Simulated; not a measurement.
# LiInC3: what a guessed cell relaxes into, part 4 of 4

The task: take a trial cell of LiInC3 to zero force and stress.

DFT PBE, scalar-relativistic, plane waves, PAW. Earlier steps stand in the parts before.

**5. Relaxation on the finer mesh**

The end of the coarse run is made exact in the group found at a tolerance of 0.06 Å and reduced to its primitive cell.

File input.yaml:

```yaml
crystal:
  lattice:
    - [1.4730804539, -6.1111687306, 0.0]
    - [1.4730804539, 6.1111687306, 0.0]
    - [0.0, 0.0, 4.2675302309]
  atoms:
    - { symbol: Li, position: [0.0, 0.0, 0.5] }
    - { symbol: In, position: [0.5, 0.5, 0.0] }
    - { symbol: C, position: [0.5, 0.5, 0.5] }
    - { symbol: C, position: [0.5, 0.0, 0.0] }
    - { symbol: C, position: [0.0, 0.5, 0.0] }
basis:
  ecutwfc: 420
kpoints:
  mp_grid: { grid: [14, 14, 10] }
hamiltonian:
  xc: pbe
scf:
  occupations: { method: gaussian, width: 0.1 }
output:
  forces: true
  stress: true
  eigenvalues: true
  write_density: true
  write_potential: true
  elf: true
  volumetric_format: npy
relax:
  adjacent_minimum: "off"
  f_tol: 0.01
  max_steps: 80
  cell: { stress_tol: 0.05 }
```

Command:

```
dft run input.yaml --threads 1 --pin off --max-ram 2048MiB --backend cpu --events-out ev --progress --plain --runs-dir out
```

The program printed:

```text
Warning: RAYON_NUM_THREADS=1 ignored (pool sized by the plan → 1); use --threads N
basis.fft_grid_basis auto: the FFT boxes are laid along the combinations [[1, 1, 0], [0, 1, 0], [0, 0, 1]] of the cell's own vectors, 2.946, 6.286 and 4.268 Å long. The dense box has 20×45×30 points. Along the cell's own vectors, as sized, it would have 45×45×30, 2.25 times as many. Of the 8 symmetry operations that the crystal satisfies within crystal.symmetry.tolerance (time reversal apart; of a slab, those that keep its plane) the dense box along the cell's own vectors carries 8, and the one as laid loses 4 of those. basis.fft_grid_basis: typed keeps the cell's own vectors: state it where this run's energies or levels are differenced outside the engine with another run's, or held beside a run that keeps those vectors. Those combinations have planes normal to reciprocal vector 3, as the cell's own vectors have. Each planar average written beside output.write_density, output.write_potential has a row for each plane of the box: 30. The volumetric files lie along those combinations, not along the cell's own vectors: a cube or XSF file states them, and fields.json those of NumPy files.
Engine: dft, aarch64-unknown-linux-gnu
Pseudopotentials: kind: paw
Pseudopotential: Li, paw, valence charge 3, recommended cutoff 420 eV (normal), Li.paw
Pseudopotential: In, paw, valence charge 13, recommended cutoff 420 eV (normal), In.paw
Pseudopotential: C, paw, valence charge 4, recommended cutoff 420 eV (normal), C.paw
Functional definition: PBE
  parameter kappa = 0.804
  parameter beta = 0.06672455060314922
  exchange = pbe_x(kappa = kappa, mu = beta*pi^2/3)
  correlation = pbe_c(beta = beta)
Crystal: 5 atoms, lattice volume = 76.835 Å³
Basis set: ecut = 420 eV, 1499 PW (Γ), FFT grids on a1+a2, a2, a3, exchange–correlation on 40×90×60 points (8 copies of the dense FFT grid, shifted against one another)
Bands: 19, of which v1, the nominal top of the filled ones, is band 14 counted from 1 (13 counted from 0)
Symmetry: 8 space group operations
Space group: Cmmm (ITA 65), of the structure as read, at distance tolerance 4.3e-5 Å
k-points: 342 of 1960
Non-local potential: Li, projectors of the file, l = 0: 3, l = 1: 2, l = 2: 1
Non-local potential: In, projectors of the file, l = 0: 2, l = 1: 2, l = 2: 2, l = 3: 2
Non-local potential: C, projectors of the file, l = 0: 2, l = 1: 2, l = 2: 1
PAW form: soft (Blöchl's): semilocal exchange-correlation on the pseudo side does not see the compensation charge
PAW one-centre angular grid: Li, 110 points (default); XC on 64 Gauss nodes
PAW one-centre angular grid: In, 590 points (default); XC on 64 Gauss nodes
PAW one-centre angular grid: C, 110 points (default); XC on 64 Gauss nodes
Initial density: superposition of atomic densities (neutral atoms: chi_scale 0, normalization atom), corrected by the library's trained network
Initial wavefunctions: pseudopotential atomic-orbital guess
Functional: x = pbe(κ = 0.804, μ = 0.2195149727645171), c = pbe(β = 0.06672455060314922)
SCF iter   1: F=—  HF=-6544.855774 eV  |F-HF|=—  |Δ(HF+E_count)|=         —  Δρ=1.23e-2  dr2=2.05e-1  ethr=1.77e-3  ⟨swp⟩=5.8  Hψ=32810  notcnv=0
preconditioner: auto → LDOS  [metal: Δε(μ)=0.002 eV  Ē_g=12.549 eV  σ=0.100 eV  W_gap=0.01  n_scr=14 (ndim 8)  ℏωp=21.6 eV  f_vac=0.111  D(μ)=1.57/eV (n_scr^D=8)  β→1.0]
SCF iter   2: F=—  HF=-6544.815200 eV  |F-HF|=—  |Δ(HF+E_count)|=   4.06e-2  Δρ=4.04e-3  dr2=1.71e-2  ethr=7.31e-4  ⟨swp⟩=2.0  Hψ=10470  notcnv=0  defer=142
SCF iter   3: F=—  HF=-6544.813845 eV  |F-HF|=—  |Δ(HF+E_count)|=   1.35e-3  Δρ=1.48e-3  dr2=2.59e-3  ethr=6.10e-5  ⟨swp⟩=2.2  Hψ=9368  notcnv=0  defer=142
SCF iter   4: F=—  HF=-6544.813429 eV  |F-HF|=—  |Δ(HF+E_count)|=   4.16e-4  Δρ=3.28e-4  dr2=6.08e-5  ethr=9.25e-6  ⟨swp⟩=2.4  Hψ=10274  notcnv=0  defer=142
SCF iter   5: F=—  HF=-6544.813482 eV  |F-HF|=—  |Δ(HF+E_count)|=   5.32e-5  Δρ=1.17e-4  dr2=6.99e-6  ethr=2.17e-7  ⟨swp⟩=2.0  Hψ=10506  notcnv=0  defer=149
SCF iter   6: F=—  HF=-6544.813482 eV  |F-HF|=—  |Δ(HF+E_count)|=   2.03e-7  Δρ=3.63e-5  dr2=5.78e-7  ethr=2.50e-8  ⟨swp⟩=2.0  Hψ=10481  notcnv=0  defer=150
SCF iter   7: F=-6544.813482 eV  HF=-6544.813482 eV  |F-HF|=4.40e-9  |Δ(HF+E_count)|=   1.33e-8  Δρ=5.61e-6  dr2=1.49e-8  ethr=3.57e-10  ⟨swp⟩=12.3  Hψ=49220  notcnv=0
SCF 1 converged in 7 iterations: F = -6544.813482 eV  dr2 = 1.49e-8
relax step   1: F+E_penalty+E_count = -6544.81348195 eV  Δ(F+E_penalty+E_count) = +0.000e0 eV  max|allowed force component| = 5.162e-29 eV/Å  Δτ_max = 0.0000 Å  P = +0.594 GPa  Ω = 76.835 Å³  (7 SCF iters, dr2 threshold 1.00e-7 eV, accepted)
Crystal: 5 atoms, lattice volume = 79.064 Å³
Basis set: ecut = 420 eV, 1527 PW (Γ), FFT grids on a1+a2, a2, a3, exchange–correlation on 40×90×60 points (8 copies of the dense FFT grid, shifted against one another)
Initial density: handed on by an earlier stage of this run
Initial wavefunctions: those handed on with the density
iter 1 solved again at ethr=1.80e-4 eV; its pass at ethr=3.10e-3 eV (dr2=5.03e-2 eV) is discarded
SCF iter   1: F=—  HF=-6544.827828 eV  |F-HF|=—  |Δ(HF+E_count)|=         —  Δρ=4.38e-3  dr2=5.00e-2  ethr=1.80e-4  ⟨swp⟩=1.0  Hψ=41100  notcnv=0
preconditioner: auto → LDOS  [metal: Δε(μ)=0.003 eV  Ē_g=12.639 eV  σ=0.100 eV  W_gap=0.01  n_scr=14 (ndim 8)  ℏωp=21.3 eV  f_vac=0.111  D(μ)=1.27/eV (n_scr^D=4)  β→1.0]
SCF iter   2: F=—  HF=-6544.820414 eV  |F-HF|=—  |Δ(HF+E_count)|=   7.41e-3  Δρ=1.63e-3  dr2=4.09e-3  ethr=1.79e-4  ⟨swp⟩=1.9  Hψ=7716  notcnv=0  defer=1
SCF iter   3: F=—  HF=-6544.820051 eV  |F-HF|=—  |Δ(HF+E_count)|=   3.62e-4  Δρ=3.92e-4  dr2=2.30e-4  ethr=1.46e-5  ⟨swp⟩=1.5  Hψ=9491  notcnv=0  defer=2
SCF iter   4: F=—  HF=-6544.820067 eV  |F-HF|=—  |Δ(HF+E_count)|=   1.50e-5  Δρ=1.12e-4  dr2=1.19e-5  ethr=8.22e-7  ⟨swp⟩=2.3  Hψ=10204  notcnv=0  defer=2
SCF iter   5: F=—  HF=-6544.820065 eV  |F-HF|=—  |Δ(HF+E_count)|=   1.95e-6  Δρ=2.88e-5  dr2=6.65e-7  ethr=4.26e-8  ⟨swp⟩=2.0  Hψ=10439  notcnv=0  defer=2
SCF iter   6: F=-6544.820065 eV  HF=-6544.820065 eV  |F-HF|=3.38e-9  |Δ(HF+E_count)|=   2.03e-7  Δρ=1.12e-5  dr2=6.61e-8  ethr=1.79e-9  ⟨swp⟩=11.1  Hψ=48834  notcnv=0
SCF 2 converged in 6 iterations: F = -6544.820065 eV  dr2 = 6.61e-8
relax step   2: F+E_penalty+E_count = -6544.82006478 eV  Δ(F+E_penalty+E_count) = -6.583e-3 eV  max|allowed force component| = 6.153e-30 eV/Å  Δτ_max = 0.0000 Å  P = -0.043 GPa  Ω = 79.064 Å³  energy of the carried Pulay correction = -3.293e-3 eV  (6 SCF iters, dr2 threshold 5.00e-7 eV, accepted)
Crystal: 5 atoms, lattice volume = 80.172 Å³
Basis set: ecut = 420 eV, 1543 PW (Γ), FFT grids on a1+a2, a2, a3, exchange–correlation on 40×90×60 points (8 copies of the dense FFT grid, shifted against one another)
iter 1 solved again at ethr=3.86e-5 eV; its pass at ethr=3.10e-3 eV (dr2=1.08e-2 eV) is discarded
SCF iter   1: F=—  HF=-6544.821810 eV  |F-HF|=—  |Δ(HF+E_count)|=         —  Δρ=1.93e-3  dr2=1.08e-2  ethr=3.86e-5  ⟨swp⟩=1.3  Hψ=39503  notcnv=0
preconditioner: auto → LDOS  [metal: Δε(μ)=0.011 eV  Ē_g=12.649 eV  σ=0.100 eV  W_gap=0.06  n_scr=14 (ndim 8)  ℏωp=21.1 eV  f_vac=0.110  D(μ)=1.21/eV (n_scr^D=4)  β→1.0]
SCF iter   2: F=—  HF=-6544.820508 eV  |F-HF|=—  |Δ(HF+E_count)|=   1.30e-3  Δρ=1.19e-3  dr2=3.12e-3  ethr=3.85e-5  ⟨swp⟩=2.0  Hψ=7306  notcnv=0
SCF iter   3: F=—  HF=-6544.820162 eV  |F-HF|=—  |Δ(HF+E_count)|=   3.46e-4  Δρ=1.92e-4  dr2=8.35e-5  ethr=1.11e-5  ⟨swp⟩=1.7  Hψ=7129  notcnv=0
SCF iter   4: F=—  HF=-6544.820195 eV  |F-HF|=—  |Δ(HF+E_count)|=   3.35e-5  Δρ=4.97e-5  dr2=2.50e-6  ethr=2.98e-7  ⟨swp⟩=2.4  Hψ=10668  notcnv=0
SCF iter   5: F=—  HF=-6544.820195 eV  |F-HF|=—  |Δ(HF+E_count)|=   4.29e-7  Δρ=1.55e-5  dr2=5.66e-7  ethr=1.79e-9  ⟨swp⟩=11.1  Hψ=53132  notcnv=0
SCF iter   6: F=-6544.820195 eV  HF=-6544.820195 eV  |F-HF|=6.22e-9  |Δ(HF+E_count)|=   1.87e-8  Δρ=5.30e-6  dr2=1.90e-8  ethr=1.79e-9  ⟨swp⟩=8.4  Hψ=38342  notcnv=0
SCF 3 converged in 6 iterations: F = -6544.820195 eV  dr2 = 1.90e-8
relax step   3: F+E_penalty+E_count = -6544.82019476 eV  Δ(F+E_penalty+E_count) = -1.300e-4 eV  max|allowed force component| = 2.106e-29 eV/Å  Δτ_max = 0.0000 Å  P = -0.122 GPa  Ω = 80.172 Å³  energy of the carried Pulay correction = -4.913e-3 eV  (6 SCF iters, dr2 threshold 5.00e-7 eV, accepted)
[... 8 lines left out ...]
relax step   4: F+E_penalty+E_count = -6544.82010543 eV  Δ(F+E_penalty+E_count) = +8.933e-5 eV  max|allowed force component| = 1.956e-29 eV/Å  Δτ_max = 0.0000 Å  P = -0.031 GPa  Ω = 80.300 Å³  energy of the carried Pulay correction = -5.105e-3 eV  (4 SCF iters, dr2 threshold 2.02e-7 eV, accepted)
[... 9 lines left out ...]
relax step   5: F+E_penalty+E_count = -6544.82013197 eV  Δ(F+E_penalty+E_count) = -2.654e-5 eV  max|allowed force component| = 4.240e-30 eV/Å  Δτ_max = 0.0000 Å  P = -0.002 GPa  Ω = 80.287 Å³  energy of the carried Pulay correction = -5.084e-3 eV  (5 SCF iters, dr2 threshold 8.78e-9 eV, accepted)
[... 11 lines left out ...]
relax step   6: F+E_penalty+E_count = -6544.82737566 eV  Δ(F+E_penalty+E_count) = -7.244e-3 eV  max|allowed force component| = 5.187e-30 eV/Å  Δτ_max = 0.0000 Å  P = +0.106 GPa  Ω = 80.287 Å³  stress off target by 2.22e-1 GPa  SCF on the basis re-selected at this cell (its energy is not comparable with the rows above)  (7 SCF iters)
[... 12 lines left out ...]
relax step   7: F+E_penalty+E_count = -6544.82703228 eV  Δ(F+E_penalty+E_count) = +3.434e-4 eV  max|allowed force component| = 4.812e-30 eV/Å  Δτ_max = 0.0000 Å  P = +0.034 GPa  Ω = 80.954 Å³  energy of the carried Pulay correction = -9.722e-4 eV  (5 SCF iters, dr2 threshold 1.23e-7 eV, accepted)
[... 10 lines left out ...]
relax step   8: F+E_penalty+E_count = -6544.82662623 eV  Δ(F+E_penalty+E_count) = +4.061e-4 eV  max|allowed force component| = 4.827e-30 eV/Å  Δτ_max = 0.0000 Å  P = +0.002 GPa  Ω = 81.279 Å³  energy of the carried Pulay correction = -1.459e-3 eV  (6 SCF iters, dr2 threshold 1.33e-8 eV, accepted)
iter 1 solved again at ethr=7.34e-8 eV; its pass at ethr=3.10e-3 eV (dr2=2.06e-5 eV) is discarded
SCF iter   1: F=—  HF=-6544.828130 eV  |F-HF|=—  |Δ(HF+E_count)|=         —  Δρ=6.47e-5  dr2=4.37e-7  ethr=7.34e-8  ⟨swp⟩=3.6  Hψ=51443  notcnv=0
preconditioner: auto → LDOS  [metal: Δε(μ)=0.019 eV  Ē_g=12.666 eV  σ=0.100 eV  W_gap=0.11  n_scr=14 (ndim 8)  ℏωp=21.0 eV  f_vac=0.110  D(μ)=1.42/eV (n_scr^D=8)  β→1.0]
SCF iter   2: F=—  HF=-6544.828206 eV  |F-HF|=—  |Δ(HF+E_count)|=   7.62e-5  Δρ=8.85e-6  dr2=5.96e-8  ethr=1.56e-9  ⟨swp⟩=2.2  Hψ=11055  notcnv=0
SCF iter   3: F=—  HF=-6544.828206 eV  |F-HF|=—  |Δ(HF+E_count)|=   1.09e-8  Δρ=3.26e-6  dr2=9.07e-9  ethr=2.13e-10  ⟨swp⟩=2.0  Hψ=10963  notcnv=0
SCF iter   4: F=—  HF=-6544.828206 eV  |F-HF|=—  |Δ(HF+E_count)|=  9.55e-10  Δρ=6.13e-7  dr2=2.75e-10  ethr=3.24e-11  ⟨swp⟩=2.0  Hψ=10587  notcnv=0
SCF iter   5: F=-6544.828206 eV  HF=-6544.828206 eV  |F-HF|=9.09e-12  |Δ(HF+E_count)|=  1.11e-10  Δρ=1.68e-7  dr2=1.50e-11  ethr=1.00e-12  ⟨swp⟩=6.9  Hψ=30782  notcnv=0
SCF 9 converged in 5 iterations: F = -6544.828206 eV  dr2 = 1.50e-11
relax step   9: F+E_penalty+E_count = -6544.82820618 eV  Δ(F+E_penalty+E_count) = -1.580e-3 eV  max|allowed force component| = 5.246e-30 eV/Å  Δτ_max = 0.0000 Å  P = +0.012 GPa  Ω = 81.279 Å³  stress off target by 4.03e-2 GPa  SCF on the basis re-selected at this cell (its energy is not comparable with the rows above)  (5 SCF iters)
basis re-selected at this cell: Δ(F+E_penalty+E_count) = -1.580e-3 eV, ΔP = +0.010 GPa vs the last step (what re-selecting the basis moved, of the pressure what is left beyond the Pulay correction that the steps carried, after the strain that the cell walked since its last selection, with what the two solves' SCF thresholds leave and, on support functions, any second-order correction that the steps lacked; it is no measure of the basis error at this ecutwfc). This SCF's stress stands 4.03e-2 GPa from its target on what of the cell is left free (relax.cell.stress_tol is 5.00e-2 GPa) and its largest allowed force component is 5.25e-30 eV/Å (relax.f_tol is 1.00e-2 eV/Å): within both
SCF converged after 5 iterations
Free energy (F): -6544.828206 eV
Harris-Foulkes:  -6544.828206 eV  (|F-HF|=9.09e-12)
Internal energy: -6544.821126 eV  (E = F + TS)
E sigma→0 (E₀):  -6544.824666 eV
Entropy (-TS):   -0.007081 eV (-1.416 meV/atom)
Fermi energy:    4.219771 eV
--- Per-component energies (eV) ---
  E_band       = -209.659079
  E_kinetic    = 524.569570
  E_local      = -2306.691555  (includes V_loc(G=0)·N_el)
  E_nonlocal   = 415.233282
  E_hartree    = 888.016491
  E_xc         = -364.367347
  E_vxc        = -283.989361  (∫ρ·V_xc dr)
  E_paw        = -4472.705981  (= ΣΔE_a)
  E_vpaw       = -334.814150  (= ΣTr[D̂ρ^β])
  E_aug_tail   = 0.000060  (compensation charges beyond the density's cutoff)
  E_ewald      = -1228.875647
  E_smearing   = -0.007081  (= −TS)
  E_closure    = -0.000000  (closes the sum)
  Σ components = -6544.828206   (vs F -6544.828206, Δ=0.00e0)
--- Forces (eV/Å), atoms counted from 1 ---
  atom   1  Li     0.00000000     0.00000000     0.00000000
  atom   2  In     0.00000000    -0.00000000     0.00000000
  atom   3  C     -0.00000000     0.00000000     0.00000000
  atom   4  C      0.00000000     0.00000000     0.00000000
  atom   5  C      0.00000000     0.00000000    -0.00000000
  max |Σ_I F_I| component: 5.32e-30 eV/Å
--- Stress (GPa, compression-positive) ---
       -0.001513      -0.000000      -0.000000
       -0.000000       0.040331       0.000000
       -0.000000       0.000000      -0.002351
  P = ⅓ Tr σ = 0.0122 GPa (0.122 kbar)
--- Band table (eV; the first three rows and the last of 342) ---
  k-point 0: bands = ["-40.1839", "-10.9042", "-10.8490", "-10.5452", "-10.2138", "-10.1354", "-10.0807", "-5.4543", "-3.5827", "-0.8280", "-0.0077", "0.5413", "2.5386", "2.5439", "3.0360", "6.8635", "8.8756", "9.2438", "11.0254"]
  k-point 1: bands = ["-40.1839", "-10.8922", "-10.8458", "-10.5393", "-10.2178", "-10.1354", "-10.0842", "-5.4229", "-3.5823", "-0.8027", "-0.4888", "0.3711", "2.5741", "3.0704", "3.2778", "6.8682", "8.6163", "9.3943", "11.0247"]
  k-point 2: bands = ["-40.1836", "-10.8627", "-10.8370", "-10.5215", "-10.2284", "-10.1352", "-10.0933", "-5.3270", "-3.5810", "-1.4438", "-0.7356", "0.2070", "2.6748", "3.1624", "4.6562", "6.8809", "8.0173", "9.8061", "11.0222"]
  k-point 341: bands = ["-40.1830", "-10.8020", "-10.7429", "-10.5210", "-10.2561", "-10.1348", "-10.1169", "-4.8523", "-3.6065", "-3.5316", "-0.1937", "0.1944", "3.2192", "3.4151", "5.3086", "6.9009", "8.5784", "9.7017", "11.0881"]
--- Relaxed structure (7 steps of the walk, 7 accepted, 2 SCFs on fresh bases) ---
  F+E_penalty+E_count = -6544.82820618 eV   max|allowed force component| = 5.246e-30 eV/Å   (the final SCF, on the basis selected at the relaxed cell)
  cell:  # Å, volume = 81.2794 Å³
    - [1.469992973440646, -6.461942971046323, 7.689751776863904e-33]
    - [1.469992973440646, 6.461942971046323, -1.817160754333448e-33]
    - [7.7331684330575e-33, -3.319417153895491e-33, 4.278310550521776]
  atoms:
    - { symbol: Li, position: [6.670624223579589e-34, 1.4718429615390745e-34, 0.5] }
    - { symbol: In, position: [0.5, 0.5, 1.7105694144590052e-49] }
    - { symbol: C, position: [0.5, 0.5, 0.5] }
    - { symbol: C, position: [0.5, -5.551115123125783e-17, 0.0] }
    - { symbol: C, position: [-5.551115123125783e-17, 0.5, 4.276423536147513e-50] }
```

It took 3.9 min on 1 thread of Arm Neoverse V2, shared host; peak memory 0.71 GiB.

The steps of the relaxation:

```
step  energy from step 1 (eV/cell)  largest force component (eV/Å)  pressure (GPa)  volume (Å³)
   1                        0.0000                          0.0000            0.59        76.83
   2                       -0.0066                          0.0000           -0.04        79.06
   3                       -0.0067                          0.0000           -0.12        80.17
   4                       -0.0066                          0.0000           -0.03        80.30
   5                       -0.0067                          0.0000            0.00        80.29
   6                       -0.0139                          0.0000            0.11        80.29
   7                       -0.0136                          0.0000            0.03        80.95
   8                       -0.0131                          0.0000            0.00        81.28
   9                       -0.0147                          0.0000            0.01        81.28
```

Step 1 is the start. Steps 6, 9 each repeat the geometry before them on a plane-wave basis chosen anew, so the energy can jump there without any move.

Lengths and angles in the start's conventional setting:

|  | before | after | change |
| --- | --- | --- | --- |
| a (Å) | 2.946 | 2.940 | -0.2 % |
| b (Å) | 12.222 | 12.924 | +5.7 % |
| c (Å) | 4.268 | 4.278 | +0.3 % |
| volume (Å³/atom) | 15.37 | 16.26 | +5.8 % |
| shortest distance (Å) | 1.473 | 1.470 | -0.2 % |
| space group (0.01 Å) | Cmmm | Cmmm | same |

Forces and stress were held to the start's 8 operations: a distortion of lower symmetry was not tested.

Axes a, b and c in the maps are those of this run's conventional cell (a, b, c = 2.940, 12.924, 4.278 Å).

Density in a lattice plane of the grid's cell (edges 2.94 and 4.28 Å, at 0.500 of the third edge), which holds Li and In and C.

Values in e/Å³, 12 rows by 8 columns:
```
 7.82  4.68  1.16  0.32  0.22  0.32  1.16  4.68
 2.13  1.36  0.50  0.23  0.17  0.23  0.50  1.36
 0.67  0.54  0.32  0.17  0.13  0.17  0.32  0.54
 0.95  0.77  0.42  0.21  0.22  0.21  0.42  0.77
 1.57  1.42  0.71  1.13  3.40  1.13  0.71  1.42
 1.71  1.87  0.94  3.35  9.58  3.35  0.94  1.87
 1.57  1.42  0.71  1.13  3.40  1.13  0.71  1.42
 0.95  0.77  0.42  0.21  0.22  0.21  0.42  0.77
 0.67  0.54  0.32  0.17  0.13  0.17  0.32  0.54
 2.13  1.36  0.50  0.23  0.17  0.23  0.50  1.36
 7.82  4.68  1.16  0.32  0.22  0.32  1.16  4.68
12.54  7.61  1.76  0.39  0.24  0.39  1.76  7.61
```
Columns run along the first of these edges and rows up along the second, over one cell in 8 and 12 even steps from the bottom left corner. Atoms in the plane (fractional): Li at (0.50, 0.50), In at (1.00, 1.00), C at (0.00, 0.50).

ELF in the same plane.

Values, 12 rows by 8 columns:
```
0.01 0.07 0.26 0.27 0.45 0.27 0.26 0.07
0.17 0.21 0.24 0.32 0.39 0.32 0.24 0.21
0.34 0.35 0.38 0.28 0.16 0.28 0.38 0.35
0.72 0.74 0.62 0.10 0.03 0.10 0.62 0.74
0.39 0.72 0.65 0.16 0.55 0.16 0.65 0.72
0.00 0.55 0.62 0.39 0.90 0.39 0.62 0.55
0.39 0.72 0.65 0.16 0.55 0.16 0.65 0.72
0.72 0.74 0.62 0.10 0.03 0.10 0.62 0.74
0.34 0.35 0.38 0.28 0.16 0.28 0.38 0.35
0.17 0.21 0.24 0.32 0.39 0.32 0.24 0.21
0.01 0.07 0.26 0.27 0.45 0.27 0.26 0.07
0.00 0.01 0.23 0.26 0.44 0.26 0.23 0.01
```
Columns run along the first of these edges and rows up along the second, over one cell in 8 and 12 even steps from the bottom left corner. Atoms in the plane (fractional): Li at (0.50, 0.50), In at (1.00, 1.00), C at (0.00, 0.50).

Both are smooth fields of the valence electrons: close to the nuclei they are not physical.

Maxima of ELF outside the ion cores: 0.87 on the C–C line, 0.7 Å from C; 0.85 beside C, off the lines to its neighbours, 0.8 Å from C.

**6. What came out**

This closing draws on all 4 parts. Changes of volume or cell count from the first structure of part 1.

```
                              quantity                                                                       value
symmetry at the end (tolerance 0.05 Å)                                                   space group Cmmm (No. 65)
                     conventional cell  a = 2.940 Å, b = 12.924 Å, c = 4.278 Å, α = 90.00°, β = 90.00°, γ = 90.00°
                                volume                                                               16.26 Å³/atom
              energy over the elements                                                               +2.11 eV/atom
                       gap on the mesh                                                                none (metal)
```

What this shows: The space group Cmmm (No. 65) is kept, and the volume per atom grows by 23.6 % from the first guess. With a positive formation energy it can't be a ground state. No finished test with a distortion of lower symmetry is shown, so the end may be a saddle point.
